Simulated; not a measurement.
# Sn2SO: what a guessed cell relaxes into, part 3 of 3

Where does this trial cell of Sn2SO go when cell and atoms are let free?

DFT PBE, scalar-relativistic, plane waves, PAW. The steps go on from the part before.

## (5) Changed: ecutrho_ratio 6

File input.yaml:

```yaml
crystal:
  lattice:
    - [3.7239264708, 0.0, 0.0]
    - [-1.8619632354, 3.2250149255, 0.0]
    - [0.0, 0.0, 6.8851810699]
  atoms:
    - { symbol: Sn, position: [0.6666666667, 0.3333333333, 0.2216482482] }
    - { symbol: Sn, position: [0.6666666667, 0.3333333333, 0.7783517518] }
    - { symbol: S, position: [0.3333333333, 0.6666666667, 0.5] }
    - { symbol: O, position: [0.0, 0.0, 0.0] }
basis:
  ecutwfc: 420
  ecutrho_ratio: 6
kpoints:
  mp_grid: { grid: [15, 15, 8] }
hamiltonian:
  xc: pbe
scf:
  occupations: { method: gaussian, width: 0.1 }
output:
  forces: true
  eigenvalues: true
  stress: true
```

The run is started by

```
> dft run input.yaml --threads 1 --pin off --max-ram 2048MiB --backend cpu --events-out ev --progress --plain --runs-dir out
```

Standard output, cut to the lines that bear on the results:

```text
Warning: RAYON_NUM_THREADS=1 ignored (pool sized by the plan → 1); use --threads N
[...]
Pseudopotentials: kind: paw
Pseudopotential: Sn, paw, valence charge 14, recommended cutoff 420 eV (normal), Sn.paw
Pseudopotential: S, paw, valence charge 6, recommended cutoff 420 eV (normal), S.paw
Pseudopotential: O, paw, valence charge 6, recommended cutoff 420 eV (normal), O.paw
Functional definition: PBE
[...]
Crystal: 4 atoms, lattice volume = 82.689 Å³
[...]
  atom   1  Sn    -0.00000000     0.00000000    -0.00205173
  atom   2  Sn     0.00000000     0.00000000     0.00205173
  atom   3  S     -0.00000000     0.00000000     0.00000000
  atom   4  O      0.00000000    -0.00000000    -0.00000000
[...]
--- Stress (GPa, compression-positive) ---
       -0.001280      -0.000000       0.000000
       -0.000000      -0.001280       0.000000
        0.000000       0.000000       0.005281
  P = ⅓ Tr σ = 0.0009 GPa (0.009 kbar)
--- Band table (eV; the first three rows and the last of 135) ---
[... band rows left out ...]
[...]
```

Run time: 26 s. Hardware: 1 thread of Arm Neoverse V1, shared host; peak memory 0.49 GiB.

| run | ending | energy change | pressure (GPa) | gap (eV) | force (eV/Å) | cycles | time |
| --- | --- | --- | --- | --- | --- | --- | --- |
| step 4 | converged | 0 | 0.0 | 0.00 | 0.00 | - | 3 min |
| variant | converged | 0.0 meV/atom | 0.0 | 0.00 | 0.00 | 7 | 26 s |

Changing the numerical grids hardly moves the energy: 0.0 meV/atom.

## (6) What came out

This closing draws on all 3 parts. Changes of volume or cell count from the first structure of part 1.

```
                                                                       quantity                                                                       value
                                         symmetry at the end (tolerance 0.05 Å)                                                 space group P-6m2 (No. 187)
                                                              conventional cell  a = 3.724 Å, b = 3.724 Å, c = 6.885 Å, α = 90.00°, β = 90.00°, γ = 120.00°
                                                                         volume                                                               20.67 Å³/atom
energy over the elements (uncorrected; H, N, O, F and Cl as molecules), grey Sn                                                               -0.49 eV/atom
                                                                gap on the mesh                                                                none (metal)
```

In words: The space group P-6m2 (No. 187) is kept, and the volume per atom grows by 13.7 % from the first guess. A negative formation energy is needed for stability but isn't enough; other structures and compounds were not set against it here. No finished test with a distortion of lower symmetry is shown, so the end may be a saddle point.
